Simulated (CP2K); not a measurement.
**C2H3ClGe (SMILES Cl[C]1=[CH][GeH2]1): PM3**

What is the energy difference between two shapes of C2H3ClGe at PM3? 

Program for the calculation: CP2K 2026.2.

5 further runs of the same task are left out: 5 set aside as unsound or not needed.

### Step 1. The system as given

C2H3ClGe: 7 atoms, total charge 0, spin state singlet. SMILES: `Cl[C]1=[CH][GeH2]1`. The shape comes from GFN2-xTB, which is rough for such elements, and wasn't checked as a minimum.

Bond lengths: Cl1–C2 1.703 Å, C2–C3 1.337 Å, C2–Ge4 1.918 Å, C3–Ge4 1.916 Å, C3–H5 1.074 Å, Ge4–H6 1.496 Å, Ge4–H7 1.497 Å. Some angles: Cl1–C2–C3 132.7°, Cl1–C2–Ge4 157.8°, C3–C2–Ge4 69.5°, C2–C3–Ge4 69.7°, C2–Ge4–C3 40.8°, C2–C3–H5 136.4°, Ge4–C3–H5 154.0°, C2–Ge4–H6 117.4°, C2–Ge4–H7 117.4°, C3–Ge4–H6 122.0°.

### Step 2. Energy and forces at PM3

run.inp reads:

```
&FORCE_EVAL
 METHOD QS
 &DFT
  CHARGE 0
  MULTIPLICITY 1
  &QS
   METHOD PM3
   EPS_DEFAULT 1.0E-10
   &SE
    &COULOMB
     CUTOFF [angstrom] 50
     RC_RANGE [angstrom] 0
    &END COULOMB
    &EXCHANGE
     CUTOFF [angstrom] 50
     RC_RANGE [angstrom] 0
    &END EXCHANGE
   &END SE
  &END QS
  &POISSON
   PERIODIC NONE
   POISSON_SOLVER ANALYTIC
  &END POISSON
  &SCF
   SCF_GUESS ATOMIC
   EPS_SCF 1.0E-07
   MAX_SCF 50
   &OT ON
    MINIMIZER DIIS
    PRECONDITIONER FULL_ALL
   &END OT
   &OUTER_SCF
    EPS_SCF 1.0E-07
    MAX_SCF 8
   &END OUTER_SCF
  &END SCF
  &PRINT
   &MOMENTS
    PERIODIC F
    REFERENCE COM
    MAX_MOMENT 1
   &END MOMENTS
   &MO_CUBES
    NLUMO 5
    NHOMO -1
    WRITE_CUBE F
   &END MO_CUBES
   &HIRSHFELD OFF
   &END HIRSHFELD
  &END PRINT
 &END DFT
 &SUBSYS
  &CELL
   ABC [angstrom] 13.1 14.3 12.8
   PERIODIC NONE
  &END CELL
  &COORD
   Cl     5.014095     5.006555     7.777310
   C      5.859315     6.372225     7.211870
   C      7.162275     6.654425     7.112620
   Ge     6.111565     8.125095     6.476180
   H      8.085905     6.153905     7.337270
   H      5.773835     9.293445     7.348130
   H      5.807805     8.311595     5.022690
  &END COORD
 &END SUBSYS
 &PRINT
  &FORCES ON
  &END FORCES
 &END PRINT
&END FORCE_EVAL
&GLOBAL
 PROJECT run
 RUN_TYPE ENERGY_FORCE
 PRINT_LEVEL MEDIUM
&END GLOBAL
```

Run with:

```console
OMP_NUM_THREADS=1 cp2k.psmp -i run.inp > run.out 2>&1
```

The log of the run:

```text
CP2K| version string:                                       CP2K version 2026.2
[...]
 GLOBAL| Method name                                                        CP2K
[...]
 GLOBAL| Run type                                                   ENERGY_FORCE
[...]
                             - Atoms:                                          7
[...]
                             - Spherical basis functions:                     19
[...]
 Number of electrons:                                                         22
[...]
     1 OT DIIS     0.15E+00    0.0     0.38796833       -20.4768521339 -2.05E+01
[...]
    10 OT DIIS     0.15E+00    0.0     0.00000005       -25.1466002029 -7.21E-13
  *** SCF run converged in    10 steps ***
  Core-core repulsion energy [eV]:                           1037.35955170703710
  Core Hamiltonian energy [eV]:                             -1022.64556075817723
  Two-electron integral energy [eV]:                        -1397.97556351674825
  Electronic energy [eV]:                                   -1721.63334251655124
  Total energy [eV]:                                         -684.27379080951425
  Atomic reference energy [eV]:                               687.62760941712008
  Heat of formation [kcal/mol]:                                77.34090054791157
[...]
 SE_DIPOLE| Moment [Debye]         -0.46977700       0.71009950      -0.30716178
 SE_DIPOLE| Derivative [a.u.]       0.00000000       0.00000000       0.00000000
 *** WARNING in qs_scf_post_se.F:140 :: Printing of MO cube files not ***
 *** implemented for Semi-Empirical method.                           ***
 ENERGY| Total FORCE_EVAL ( QS ) energy [hartree]            -25.146600202938551
 FORCES| Atomic forces [hartree/bohr]
 FORCES|   Atom     x               y               z               |f|
 FORCES|      1  1.10449722E-02  3.09456022E-02 -1.29648927E-02   3.53229408E-02
 FORCES|      2  4.08111553E-02 -2.59515181E-02  1.17175528E-02   4.97627645E-02
 FORCES|      3 -5.06262212E-02 -1.79802997E-02  6.73518126E-03   5.41448808E-02
 FORCES|      4 -1.12226083E-02  1.36172214E-03 -7.73943668E-04   1.13313818E-02
 FORCES|      5  4.19296978E-03  6.17303662E-03 -2.51701130E-03   7.87545063E-03
 FORCES|      6  2.90392000E-03  2.43372979E-03 -1.79128577E-03   4.19100188E-03
 FORCES|      7  2.89581215E-03  3.01772713E-03 -4.05600600E-04   4.20201343E-03
 FORCES| Sum     3.95516953E-16 -3.88578059E-16 -1.66533454E-16
 FORCES| Total atomic force                                       5.78930012E-16
[...]
```

It took 1.1 s on 1 thread of Arm Neoverse N1, shared host; peak memory 0.14 GiB.

### Step 3. The distorted shape

calc.inp reads:

```
&GLOBAL
 PROJECT_NAME calc
 RUN_TYPE ENERGY_FORCE
 PRINT_LEVEL MEDIUM
&END GLOBAL

&FORCE_EVAL
 METHOD Quickstep
 &DFT
  CHARGE 0
  MULTIPLICITY 1
  &QS
   METHOD PM3
   EPS_DEFAULT 1.0E-10
   &SE
    &COULOMB
     CUTOFF [angstrom] 50
     RC_RANGE [angstrom] 0
    &END COULOMB
    &EXCHANGE
     CUTOFF [angstrom] 50
     RC_RANGE [angstrom] 0
    &END EXCHANGE
   &END SE
  &END QS
  &POISSON
   PERIODIC NONE
   POISSON_SOLVER ANALYTIC
  &END POISSON
  &SCF
   SCF_GUESS ATOMIC
   EPS_SCF 1.0E-07
   MAX_SCF 50
   &OT ON
    MINIMIZER DIIS
    PRECONDITIONER FULL_ALL
   &END OT
   &OUTER_SCF
    EPS_SCF 1.0E-07
    MAX_SCF 8
   &END OUTER_SCF
  &END SCF
  &PRINT
   &MOMENTS
    PERIODIC F
    REFERENCE COM
    MAX_MOMENT 1
   &END MOMENTS
   &MO_CUBES
    NLUMO 5
    NHOMO -1
    WRITE_CUBE F
   &END MO_CUBES
   &HIRSHFELD OFF
   &END HIRSHFELD
  &END PRINT
 &END DFT
 &SUBSYS
  &CELL
   ABC [angstrom] 13.1 14.3 12.8
   PERIODIC NONE
  &END CELL
  &COORD
   Cl     5.014095     5.006555     7.777310
   C      5.859315     6.372225     7.211870
   C      7.372434     6.360268     7.239918
   Ge     6.111565     8.125095     6.476180
   H      8.085905     6.153905     7.337270
   H      5.773835     9.293445     7.348130
   H      5.807805     8.311595     5.022690
  &END COORD
 &END SUBSYS
 &PRINT
  &FORCES ON
  &END FORCES
 &END PRINT
&END FORCE_EVAL
```

Run with:

```console
OMP_NUM_THREADS=1 cp2k.psmp -i calc.inp > calc.out 2>&1
```

The log of the run:

```text
CP2K| version string:                                       CP2K version 2026.2
[...]
 GLOBAL| Method name                                                        CP2K
[...]
 GLOBAL| Run type                                                   ENERGY_FORCE
[...]
                             - Atoms:                                          7
[...]
                             - Spherical basis functions:                     19
[...]
 Number of electrons:                                                         22
[...]
     1 OT DIIS     0.15E+00    0.0     0.39406926       -20.3823619234 -2.04E+01
[...]
    10 OT DIIS     0.15E+00    0.0     0.00000006       -24.9674875823 -2.17E-12
  *** SCF run converged in    10 steps ***
  Core-core repulsion energy [eV]:                           1025.51017557916862
  Core Hamiltonian energy [eV]:                             -1018.24906168701887
  Two-electron integral energy [eV]:                        -1373.32200485488329
  Electronic energy [eV]:                                   -1704.91006411446051
  Total energy [eV]:                                         -679.39988853529189
  Atomic reference energy [eV]:                               687.62760941712008
  Heat of formation [kcal/mol]:                               189.73576597564312
[...]
 SE_DIPOLE| Moment [Debye]         -0.89185393       1.13501980      -0.49252802
 SE_DIPOLE| Derivative [a.u.]       0.00000000       0.00000000       0.00000000
 *** WARNING in qs_scf_post_se.F:140 :: Printing of MO cube files not ***
 *** implemented for Semi-Empirical method.                           ***
 ENERGY| Total FORCE_EVAL ( QS ) energy [hartree]            -24.967487582282509
 FORCES| Atomic forces [hartree/bohr]
 FORCES|   Atom     x               y               z               |f|
 FORCES|      1  6.83736418E-03  3.16350017E-02 -1.33099172E-02   3.49953822E-02
 FORCES|      2  1.89634219E-01 -4.02422823E-02  1.99836226E-02   1.94884384E-01
 FORCES|      3 -6.43421772E-01  1.68082136E-01 -8.04039599E-02   6.69856684E-01
 FORCES|      4 -1.28466018E-03 -3.37016865E-02  1.41702005E-02   3.65820804E-02
 FORCES|      5  4.34907610E-01 -1.28171132E-01  6.03585170E-02   4.57400939E-01
 FORCES|      6  6.68509422E-03  4.50262551E-04 -2.16941214E-03   7.04269623E-03
 FORCES|      7  6.64214458E-03  1.94770105E-03  1.37094905E-03   7.05628268E-03
 FORCES| Sum     2.98372438E-16 -8.32667268E-17 -5.55111512E-17
 FORCES| Total atomic force                                       3.14707717E-16
[...]
```

Run time: 1 s. Hardware: 1 thread of Arm Neoverse N1, shared host; peak memory 0.14 GiB.

### Step 4. What came out

At PM3:

```
                                                  quantity           value
                                 first shape: total energy    -25.14660 Eh
                                first shape: dipole moment          0.91 D
    first shape: heat of formation at this unrelaxed shape   77.3 kcal/mol
                     first shape: largest force on an atom      2.784 eV/Å
                             distorted shape: total energy    -24.96749 Eh
                            distorted shape: dipole moment          1.53 D
distorted shape: heat of formation at this unrelaxed shape  189.7 kcal/mol
                 distorted shape: largest force on an atom     34.445 eV/Å
                    energy change with the atoms displaced        4.874 eV
```

What this shows: With the atoms displaced the energy rises by 4.87 eV (112 kcal/mol). The first shape isn't relaxed at this level, so the change isn't measured from a minimum. The largest force (first shape) is 2.78 eV/Å: the shape isn't a stationary point for this species at this level.
